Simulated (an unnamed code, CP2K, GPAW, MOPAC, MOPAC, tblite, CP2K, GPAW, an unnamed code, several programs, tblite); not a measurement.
# CuI from cheap methods to r2SCAN

Aim: run CuI through methods of unlike cost and see what each gets.

Method: no spin polarisation, static lattice; gaps from single points on the cell relaxed beforehand with r²SCAN, in MOPAC, tblite, CP2K, GPAW, the unnamed code (versions at each run).

### Step 1. The starting structure

Symmetry: P6_3mc, No. 186, hexagonal system. Conventional cell: a = 4.246 Å, b = 4.246 Å, c = 7.001 Å, α = 90.00°, β = 90.00°, γ = 120.00°. Cu (site symmetry 3m) is surrounded by 4 I at 2.60 to 2.61 Å. Around I (site symmetry 3m) lie 4 Cu at 2.60 to 2.61 Å.

Structure file:

```cif
data_structure
_symmetry_space_group_name_H-M 'P6_3mc'
_symmetry_Int_Tables_number 186
_cell_length_a 4.2465
_cell_length_b 4.2465
_cell_length_c 7.0006
_cell_angle_alpha 90.000
_cell_angle_beta 90.000
_cell_angle_gamma 120.000
_cell_volume 109.32
loop_
_atom_site_label
_atom_site_type_symbol
_atom_site_symmetry_multiplicity
_atom_site_Wyckoff_symbol
_atom_site_fract_x
_atom_site_fract_y
_atom_site_fract_z
_atom_site_occupancy
Cu1 Cu 2 b 0.33333 0.66667 0.00154 1
I1 I 2 b 0.33333 0.66667 0.37346 1
```

The structure type (wurtzite) is imposed and need not be the compound's stable one.

### Step 2. GFN1-xTB (tight binding, tblite 0.8.0)

The input, run.py:

```python
import json
from ase import Atoms
from ase.build import make_supercell
from ase.units import Bohr, GPa, Hartree
from tblite.interface import Calculator

atoms = Atoms(['Cu', 'Cu', 'I', 'I'],
              cell=[[4.246457, -0.0, -0.0], [-2.123228, 3.677539, 0.0], [-0.0, -0.0, 7.000559]],
              scaled_positions=[[0.333333, 0.666667, 0.001535], [0.666667, 0.333333, 0.501535], [0.333333, 0.666667, 0.373465], [0.666667, 0.333333, 0.873465]],
              pbc=True)
cluster = make_supercell(atoms, [[3, 0, 0], [0, 3, 0], [0, 0, 2]])
calc = Calculator('GFN1-xTB', cluster.numbers, cluster.positions / Bohr, lattice=cluster.cell[:] / Bohr, periodic=cluster.pbc)
calc.set('temperature', 0.02 / Hartree)
calc.set('max-iter', 150)
res = calc.singlepoint()
levels = res.get('orbital-energies') * Hartree
nv = round(res.get('orbital-occupations').sum() / 2)
cells = len(cluster) // len(atoms)
out = {'energy_per_cell': res.get('energy') * Hartree / cells, 'homo': levels[nv - 1], 'lumo': levels[nv],
       'stress': (-res.get('virial') * Hartree / cluster.get_volume() / GPa).tolist(), 'charges': res.get('charges')[:len(atoms)].tolist(), 'electrons': 2 * nv / cells}
json.dump(out, open('results.json', 'w'))
for key, value in out.items():
    print(key, value)
```

Command:

```bash
python run.py
```

The log of the run:

```text
------------------------------------------------------------
  cycle        total energy    energy error   density error
------------------------------------------------------------
      1     -309.3412799279  -3.0911594E+02   8.2132016E-01
      2     -309.7104770131  -3.6919709E-01   4.8955691E-01
      3     -309.7096066644   8.7034871E-04   5.1185825E-02
      4     -309.7120534185  -2.4467541E-03   1.1586025E-03
      5     -309.7120541718  -7.5333639E-07   3.9391958E-04
      6     -309.7120542339  -6.2089384E-08   6.1371339E-06
------------------------------------------------------------

energy_per_cell -468.20523689772403
homo -8.023607459167708
lumo -5.196891268269857
stress [[6.331868770534402, -0.00018955563052927988, 1.3022201875353903e-06], [-0.00018955563052952843, 6.33167449727683, -7.518369834199983e-07], [1.3022201875775308e-06, -7.518369834490008e-07, 5.5959251648287545]]
charges [-0.08132834354485519, -0.08132685894433989, 0.08132822681043005, 0.08132783269300205]
electrons 36.0
```

Gap 2.83 eV; pressure 6.1 GPa. The 72 atoms of the cluster fold only a few k-points onto the zone centre, so gap and energy may not be converged in the cluster's size.

Further single points at scaled volumes (the reference cell, shape and fractional coordinates held; logs not shown):

```
volume (Å³/atom)  energy (meV/atom, from the lowest)
           24.05                               296.1
           25.69                               133.5
           27.33                                43.0
           28.97                                 3.2
           30.61                                 0.0
```

A third-order Birch-Murnaghan fit gives V₀ = 29.95 Å³ an atom and B₀ = 53 GPa, with shape and fractional coordinates held.

### Step 3. PBE/DZVP (small basis, CP2K 2026.2)

A small atomic basis brings errors of its own in gap and pressure, and the grid adds noise to the pressure.

The input, run.inp:

```
&GLOBAL
 PROJECT run
 RUN_TYPE ENERGY_FORCE
 PRINT_LEVEL LOW
&END GLOBAL
&FORCE_EVAL
 METHOD QS
 STRESS_TENSOR ANALYTICAL
 &DFT
  BASIS_SET_FILE_NAME BASIS_MOLOPT
  POTENTIAL_FILE_NAME GTH_POTENTIALS
  &QS
   EXTRAPOLATION USE_GUESS
  &END QS
  &MGRID
   CUTOFF 500
   REL_CUTOFF 50
  &END MGRID
  &XC
   &XC_FUNCTIONAL PBE
   &END XC_FUNCTIONAL
  &END XC
  &KPOINTS
   SCHEME MONKHORST-PACK 5 5 5
   SYMMETRY F
   FULL_GRID F
  &END KPOINTS
  &SCF
   ADDED_MOS 10
   EPS_SCF 1e-6
   MAX_SCF 80
   &DIAGONALIZATION
   &END DIAGONALIZATION
   &MIXING
    METHOD BROYDEN_MIXING
    ALPHA 0.3
   &END MIXING
   &SMEAR
    METHOD FERMI_DIRAC
    ELECTRONIC_TEMPERATURE [K] 232
   &END SMEAR
   &PRINT
    &ITERATION_INFO
    &END ITERATION_INFO
   &END PRINT
  &END SCF
  &PRINT
   &BAND_STRUCTURE
    FILE_NAME bands.bs
    ADDED_MOS 6
    &KPOINT_SET
     UNITS B_VECTOR
     SPECIAL_POINT 0.00000000 0.00000000 0.00000000
     NPOINTS 0
    &END KPOINT_SET
    &KPOINT_SET
     UNITS B_VECTOR
     SPECIAL_POINT 0.50000000 0.00000000 0.00000000
     NPOINTS 0
    &END KPOINT_SET
    &KPOINT_SET
     UNITS B_VECTOR
     SPECIAL_POINT 0.33333333 0.33333333 0.00000000
     NPOINTS 0
    &END KPOINT_SET
    &KPOINT_SET
     UNITS B_VECTOR
     SPECIAL_POINT 0.00000000 0.00000000 0.50000000
     NPOINTS 0
    &END KPOINT_SET
    &KPOINT_SET
     UNITS B_VECTOR
     SPECIAL_POINT 0.50000000 0.00000000 0.50000000
     NPOINTS 0
    &END KPOINT_SET
    &KPOINT_SET
     UNITS B_VECTOR
     SPECIAL_POINT 0.33333333 0.33333333 0.50000000
     NPOINTS 0
    &END KPOINT_SET
    &KPOINT_SET
     UNITS B_VECTOR
     SPECIAL_POINT 0.25000000 0.00000000 0.00000000
     NPOINTS 0
    &END KPOINT_SET
    &KPOINT_SET
     UNITS B_VECTOR
     SPECIAL_POINT 0.00000000 0.25000000 0.00000000
     NPOINTS 0
    &END KPOINT_SET
    &KPOINT_SET
     UNITS B_VECTOR
     SPECIAL_POINT 0.00000000 0.00000000 0.25000000
     NPOINTS 0
    &END KPOINT_SET
    &KPOINT_SET
     UNITS B_VECTOR
     SPECIAL_POINT 0.25000000 0.25000000 0.00000000
     NPOINTS 0
    &END KPOINT_SET
    &KPOINT_SET
     UNITS B_VECTOR
     SPECIAL_POINT 0.25000000 0.00000000 0.25000000
     NPOINTS 0
    &END KPOINT_SET
    &KPOINT_SET
     UNITS B_VECTOR
     SPECIAL_POINT 0.00000000 0.25000000 0.25000000
     NPOINTS 0
    &END KPOINT_SET
    &KPOINT_SET
     UNITS B_VECTOR
     SPECIAL_POINT 0.25000000 0.25000000 0.25000000
     NPOINTS 0
    &END KPOINT_SET
   &END BAND_STRUCTURE
  &END PRINT
 &END DFT
 &SUBSYS
  &CELL
   A 4.24645653 0.00000000 0.00000000
   B -2.12322827 3.67753923 0.00000000
   C -0.00000000 -0.00000000 7.00055869
  &END CELL
  &COORD
   SCALED
   Cu 0.33333333 0.66666667 0.00153516
   Cu 0.66666667 0.33333333 0.50153516
   I 0.33333333 0.66666667 0.37346484
   I 0.66666667 0.33333333 0.87346484
  &END COORD
  &KIND Cu
   BASIS_SET DZVP-MOLOPT-SR-GTH
   POTENTIAL GTH-PBE
  &END KIND
  &KIND I
   BASIS_SET DZVP-MOLOPT-SR-GTH
   POTENTIAL GTH-PBE
  &END KIND
 &END SUBSYS
 &PRINT
  &STRESS_TENSOR
  &END STRESS_TENSOR
  &FORCES
  &END FORCES
 &END PRINT
&END FORCE_EVAL
```

Command:

```bash
cp2k.psmp -i run.inp
```

The log of the run, shortened:

```text
[...]
 CP2K| version string:                                       CP2K version 2026.2
[...]
                             - Atoms:                                          4
[...]
                             - Spherical basis functions:                     76
[...]
 Number of electrons:                                                         36
[...]
     1 NoMix/Diag. 0.30E+00     0.57854315      -119.3442516697 -1.19E+02
[...]
    11 Broy./Diag. 0.30E+00     0.00000067      -119.2059776044 -1.37E-05
  *** SCF run converged in    11 steps ***
[...]
  Overlap energy of the core charge distribution:               0.00000002023578
  Self energy of the core charge distribution:               -178.17213499302966
  Core Hamiltonian energy:                                     53.83459269609860
  Hartree energy:                                              25.30021576102835
  Exchange-correlation energy:                                -20.16865108877155
  Electronic entropic energy:                                  -0.00000000000000
  Fermi energy:                                                 0.15983755036795
  Total energy:                                              -119.20597760443849
  Total energy (extrapolated to T->0):                       -119.20597760443849
[...]
 ENERGY| Total FORCE_EVAL ( QS ) energy [hartree]           -119.205978663258293
 FORCES| Atomic forces [hartree/bohr]
 FORCES|   Atom     x               y               z               |f|
 FORCES|      1 -2.16269919E-07  1.23620441E-07  1.26721814E-03   1.26721816E-03
 FORCES|      2  2.16269974E-07 -1.23166649E-07  1.26721750E-03   1.26721753E-03
 FORCES|      3 -1.82160724E-07  1.02567021E-07 -4.81771894E-05   4.81776429E-05
 FORCES|      4  1.82160738E-07 -1.03021270E-07 -4.81797852E-05   4.81802397E-05
 FORCES| Sum     6.89549599E-14 -4.58023818E-13  2.43807867E-03
 FORCES| Total atomic force                                       2.43807867E-03
[...]
```

Gap 1.25 eV; pressure 2.8 GPa.

Further single points at scaled volumes (the reference cell, shape and fractional coordinates held; logs not shown):

```csv
volume (Å³/atom),"energy (meV/atom, from the lowest)"
24.05,151.4
25.69,60.7
27.33,14.7
28.97,0.0
30.61,7.5
```

A third-order Birch-Murnaghan fit gives V₀ = 29.15 Å³ an atom and B₀ = 37 GPa, with shape and fractional coordinates held.

### Step 4. PBE/single-zeta (small basis, GPAW 26.7.0)

The input, run.py:

```python
import json
from ase import Atoms
from gpaw import GPAW, PW, FermiDirac

atoms = Atoms(['Cu', 'Cu', 'I', 'I'],
              cell=[[4.246457, -0.0, -0.0], [-2.123228, 3.677539, 0.0], [-0.0, -0.0, 7.000559]],
              scaled_positions=[[0.333333, 0.666667, 0.001535], [0.666667, 0.333333, 0.501535], [0.333333, 0.666667, 0.373465], [0.666667, 0.333333, 0.873465]],
              pbc=True)
calc = GPAW(mode='lcao', basis='sz(dzp)', h=0.2, xc='PBE', kpts={'size': (6, 6, 2), 'gamma': True},
            occupations=FermiDirac(0.02), maxiter=100, legacy_gpaw=True, txt='gpaw.txt')
atoms.calc = calc
res = {'energy': atoms.get_potential_energy(force_consistent=True)}
res['electrons'] = calc.get_number_of_electrons()
res['k'] = calc.get_ibz_k_points().tolist()
res['levels'] = [calc.get_eigenvalues(kpt=i).tolist() for i in range(len(res['k']))]
points = [[0.0, 0.0, 0.0], [0.5, 0.0, 0.0], [0.333333, 0.333333, 0.0], [0.0, 0.0, 0.5], [0.5, 0.0, 0.5], [0.333333, 0.333333, 0.5]]
bands = calc.fixed_density(kpts=points, symmetry='off', txt='bands.txt')
res['points'] = [bands.get_eigenvalues(kpt=i).tolist() for i in range(len(points))]
json.dump(res, open('results.json', 'w'))
print('free energy (eV):', round(res['energy'], 5))
```

Command:

```bash
python run.py
```

The log of the run, shortened:

```text
[...]
    cutoffs:
[...]
  Total Charge: 0.000000
[...]
Number of atoms: 4
[...]
Number of bands in calculation: 20
Number of valence electrons: 36
[...]
iter:   1    -5.382560        c
[...]
iter:   8    -4.790098c       c -5.10c
Converged after 8 iterations.
Dipole moment: (0.257335, 0.445718, 4.585044) |e|*Ang
Energy contributions relative to reference atoms: (reference = -477124.495015)
Kinetic:       +237.159227
Potential:     -210.018326
External:        +0.000000
XC:             -31.984487
Entropy (-ST):   -0.001054
Local:           +0.054016
SIC:             +0.000000
--------------------------
Free energy:     -4.790625
Extrapolated:    -4.790098
[...]
 Kpt  Band  Eigenvalues  Occupancy
  0    16      7.46110    1.71790
  0    17      7.49063    1.16354
  0    18      7.49101    1.15418
  0    19      8.96340    0.00000
  1    16      7.24048    1.99999
  1    17      7.24048    1.99999
  1    18      8.52045    0.00000
  1    19      8.52045    0.00000
Fermi level: 7.49723
No gap
No difference between direct/indirect transitions
free energy (eV): -4.79063
```

Hardware: 1 thread of Arm Neoverse V1, shared host.

No gap.

### Step 5. PBE/SZV (small basis, CP2K 2026.2)

The input, run.inp:

```
&GLOBAL
 PROJECT run
 RUN_TYPE ENERGY_FORCE
 PRINT_LEVEL LOW
&END GLOBAL
&FORCE_EVAL
 METHOD QS
 STRESS_TENSOR ANALYTICAL
 &DFT
  BASIS_SET_FILE_NAME BASIS_MOLOPT
  POTENTIAL_FILE_NAME GTH_POTENTIALS
  &QS
   EXTRAPOLATION USE_GUESS
  &END QS
  &MGRID
   CUTOFF 500
   REL_CUTOFF 50
  &END MGRID
  &XC
   &XC_FUNCTIONAL PBE
   &END XC_FUNCTIONAL
  &END XC
  &KPOINTS
   SCHEME MONKHORST-PACK 5 5 5
   SYMMETRY F
   FULL_GRID F
  &END KPOINTS
  &SCF
   ADDED_MOS 10
   EPS_SCF 1e-6
   MAX_SCF 80
   &DIAGONALIZATION
   &END DIAGONALIZATION
   &MIXING
    METHOD BROYDEN_MIXING
    ALPHA 0.3
   &END MIXING
   &SMEAR
    METHOD FERMI_DIRAC
    ELECTRONIC_TEMPERATURE [K] 232
   &END SMEAR
   &PRINT
    &ITERATION_INFO
    &END ITERATION_INFO
   &END PRINT
  &END SCF
  &PRINT
   &BAND_STRUCTURE
    FILE_NAME bands.bs
    ADDED_MOS 6
    &KPOINT_SET
     UNITS B_VECTOR
     SPECIAL_POINT 0.00000000 0.00000000 0.00000000
     NPOINTS 0
    &END KPOINT_SET
    &KPOINT_SET
     UNITS B_VECTOR
     SPECIAL_POINT 0.50000000 0.00000000 0.00000000
     NPOINTS 0
    &END KPOINT_SET
    &KPOINT_SET
     UNITS B_VECTOR
     SPECIAL_POINT 0.33333333 0.33333333 0.00000000
     NPOINTS 0
    &END KPOINT_SET
    &KPOINT_SET
     UNITS B_VECTOR
     SPECIAL_POINT 0.00000000 0.00000000 0.50000000
     NPOINTS 0
    &END KPOINT_SET
    &KPOINT_SET
     UNITS B_VECTOR
     SPECIAL_POINT 0.50000000 0.00000000 0.50000000
     NPOINTS 0
    &END KPOINT_SET
    &KPOINT_SET
     UNITS B_VECTOR
     SPECIAL_POINT 0.33333333 0.33333333 0.50000000
     NPOINTS 0
    &END KPOINT_SET
    &KPOINT_SET
     UNITS B_VECTOR
     SPECIAL_POINT 0.25000000 0.00000000 0.00000000
     NPOINTS 0
    &END KPOINT_SET
    &KPOINT_SET
     UNITS B_VECTOR
     SPECIAL_POINT 0.00000000 0.25000000 0.00000000
     NPOINTS 0
    &END KPOINT_SET
    &KPOINT_SET
     UNITS B_VECTOR
     SPECIAL_POINT 0.00000000 0.00000000 0.25000000
     NPOINTS 0
    &END KPOINT_SET
    &KPOINT_SET
     UNITS B_VECTOR
     SPECIAL_POINT 0.25000000 0.25000000 0.00000000
     NPOINTS 0
    &END KPOINT_SET
    &KPOINT_SET
     UNITS B_VECTOR
     SPECIAL_POINT 0.25000000 0.00000000 0.25000000
     NPOINTS 0
    &END KPOINT_SET
    &KPOINT_SET
     UNITS B_VECTOR
     SPECIAL_POINT 0.00000000 0.25000000 0.25000000
     NPOINTS 0
    &END KPOINT_SET
    &KPOINT_SET
     UNITS B_VECTOR
     SPECIAL_POINT 0.25000000 0.25000000 0.25000000
     NPOINTS 0
    &END KPOINT_SET
   &END BAND_STRUCTURE
  &END PRINT
 &END DFT
 &SUBSYS
  &CELL
   A 4.24645653 0.00000000 0.00000000
   B -2.12322827 3.67753923 0.00000000
   C -0.00000000 -0.00000000 7.00055869
  &END CELL
  &COORD
   SCALED
   Cu 0.33333333 0.66666667 0.00153516
   Cu 0.66666667 0.33333333 0.50153516
   I 0.33333333 0.66666667 0.37346484
   I 0.66666667 0.33333333 0.87346484
  &END COORD
  &KIND Cu
   BASIS_SET SZV-MOLOPT-SR-GTH
   POTENTIAL GTH-PBE
  &END KIND
  &KIND I
   BASIS_SET SZV-MOLOPT-SR-GTH
   POTENTIAL GTH-PBE
  &END KIND
 &END SUBSYS
 &PRINT
  &STRESS_TENSOR
  &END STRESS_TENSOR
  &FORCES
  &END FORCES
 &END PRINT
&END FORCE_EVAL
```

Command:

```bash
cp2k.psmp -i run.inp
```

The log of the run, shortened:

```text
[...]
 CP2K| version string:                                       CP2K version 2026.2
[...]
                             - Atoms:                                          4
[...]
                             - Spherical basis functions:                     26
[...]
 Number of electrons:                                                         36
[...]
     1 NoMix/Diag. 0.30E+00     0.65756392      -119.2361366860 -1.19E+02
[...]
    10 Broy./Diag. 0.30E+00     0.00000088      -119.1390810211 -6.10E-06
  *** SCF run converged in    10 steps ***
[...]
  Overlap energy of the core charge distribution:               0.00000002023578
  Self energy of the core charge distribution:               -178.17213499302966
  Core Hamiltonian energy:                                     54.60925976977638
  Hartree energy:                                              24.81316370716878
  Exchange-correlation energy:                                -20.38936952521012
  Electronic entropic energy:                                  -0.00000000000012
  Fermi energy:                                                 0.20466919212127
  Total energy:                                              -119.13908102105897
  Total energy (extrapolated to T->0):                       -119.13908102105891
[...]
 ENERGY| Total FORCE_EVAL ( QS ) energy [hartree]           -119.139084374700772
 FORCES| Atomic forces [hartree/bohr]
 FORCES|   Atom     x               y               z               |f|
 FORCES|      1 -2.35543970E-07  7.81570170E-08  1.88052230E-03   1.88052232E-03
 FORCES|      2  2.35544047E-07 -8.10078737E-08  1.88052710E-03   1.88052712E-03
 FORCES|      3 -2.08876354E-07  5.90165960E-08 -6.17478757E-04   6.17478795E-04
 FORCES|      4  2.08876362E-07 -5.61657944E-08 -6.17482509E-04   6.17482547E-04
 FORCES| Sum     8.60665812E-14 -5.50992092E-14  2.52608813E-03
 FORCES| Total atomic force                                       2.52608813E-03
[...]
```

Gap 0.92 eV; pressure 7.7 GPa.

Further single points at scaled volumes (the reference cell, shape and fractional coordinates held; logs not shown):

```csv
volume (Å³/atom),"energy (meV/atom, from the lowest)"
24.05,347.3
25.69,194.2
27.33,94.3
28.97,33.0
30.61,0.0
```

The lowest point lies at the end of the range, so no fit is made.

### Step 6. coarse PBE (low cutoff and mesh, the unnamed code)

The input, input.yaml:

```yaml
crystal:
  lattice:
    - [4.2464565337, 0.0, 0.0]
    - [-2.1232282669, 3.6775392343, 0.0]
    - [0.0, 0.0, 7.000558693]
  atoms:
    - { symbol: Cu, position: [0.3333333333, 0.6666666667, 0.001535162] }
    - { symbol: Cu, position: [0.6666666667, 0.3333333333, 0.501535162] }
    - { symbol: I, position: [0.3333333333, 0.6666666667, 0.373464838] }
    - { symbol: I, position: [0.6666666667, 0.3333333333, 0.873464838] }
kpoints:
  mp_grid: { grid: [6, 6, 2] }
  band_path:
    path:
      - [0.0, 0.0, 0.0]
      - [0.5, 0.0, 0.0]
      - [0.3333333333, 0.3333333333, 0.0]
      - [0.0, 0.0, 0.5]
      - [0.5, 0.0, 0.5]
      - [0.3333333333, 0.3333333333, 0.5]
    npoints: 1
hamiltonian:
  xc: pbe
scf:
  occupations: { method: fermi_dirac, width: 0.02 }
  n_extra_bands: 5
output:
  forces: true
  stress: true
  eigenvalues: true
basis:
  ecutwfc: 260
```

Command:

```bash
dft run input.yaml --threads 2 --pin off --max-ram 2764MiB --backend cpu --events-out ev --progress --plain --runs-dir out
```

The log of the run, shortened:

```text
Warning: basis.ecutwfc = 260 eV is below the records' recommended 420 eV, and the density's cutoff is lower with it unless basis.ecutrho_ratio is high enough to keep the records' density cutoff: compare with a run at a higher cutoff
Warning: RAYON_NUM_THREADS=2 ignored (pool sized by the plan → 2); use --threads N
scf.n_extra_bands = 5 over 36 filled bands (N_el = 72.0): the run solves 41 bands
[...]
Pseudopotentials: kind: paw
Pseudopotential: Cu, paw, valence charge 19, recommended cutoff 420 eV (normal), Cu.paw
Pseudopotential: I, paw, valence charge 17, recommended cutoff 420 eV (normal), I.paw
Functional definition: PBE
[...]
Crystal: 4 atoms, lattice volume = 109.324 Å³
Basis set: ecut = 260 eV, 1051 PW (Γ), exchange–correlation on 48×48×80 points (8 copies of the dense FFT grid, shifted against one another)
Bands: 41, of which v1, the nominal top of the filled ones, is band 36 counted from 1 (35 counted from 0)
Symmetry: 12 space group operations
Space group: P63mc (ITA 186), of the structure as read, at distance tolerance 4.8e-5 Å
k-points: 14 of 72
[...]
SCF iter   1: F=—  HF=-28272.751249 eV  |F-HF|=—  |Δ(HF+E_count)|=         —  Δρ=1.48e-2  dr2=8.21e-2  ethr=1.77e-3  ⟨swp⟩=7.1  Hψ=2297  notcnv=0
[...]
SCF iter   9: F=-28272.461464 eV  HF=-28272.461464 eV  |F-HF|=1.64e-8  |Δ(HF+E_count)|=   2.41e-7  Δρ=2.31e-6  dr2=7.46e-9  ethr=1.39e-10  ⟨swp⟩=10.0  Hψ=2273  notcnv=0
[...]
NSCF: frozen V_eff on 6 k-points
SCF converged after 9 iterations
Free energy (F): -28272.461464 eV
[...]
E sigma→0 (E₀):  -28272.461464 eV
Fermi energy:    8.961127 eV
[...]
--- Forces (eV/Å), atoms counted from 1 ---
  atom   1  Cu    -0.00000000    -0.00000000    -0.00812384
  atom   2  Cu     0.00000000     0.00000000    -0.00812384
  atom   3  I     -0.00000000    -0.00000000     0.00812227
  atom   4  I      0.00000000     0.00000000     0.00812227
[...]
--- Stress (GPa, compression-positive) ---
        1.783776       0.000000      -0.000000
        0.000000       1.783776      -0.000000
        0.000000      -0.000000       1.787007
  P = ⅓ Tr σ = 1.7849 GPa (17.849 kbar)
--- Band table (eV; the first three rows and the last of 14) ---
[...]
```

Run time: 2.5 s. Hardware: 2 threads of Arm Neoverse V1, shared host; peak memory 0.31 GiB.

Gap 1.42 eV; pressure 1.8 GPa.

Further single points at scaled volumes (the reference cell, shape and fractional coordinates held; logs not shown):

```
volume (Å³/atom)  energy (meV/atom, from the lowest)
           25.14                                57.6
           26.24                                33.1
           27.33                                 8.0
           28.42                                 0.0
           29.52                                 6.1
           30.61                                24.8
```

No fit is made from these points.

(Part 1 of 2 ends here.)
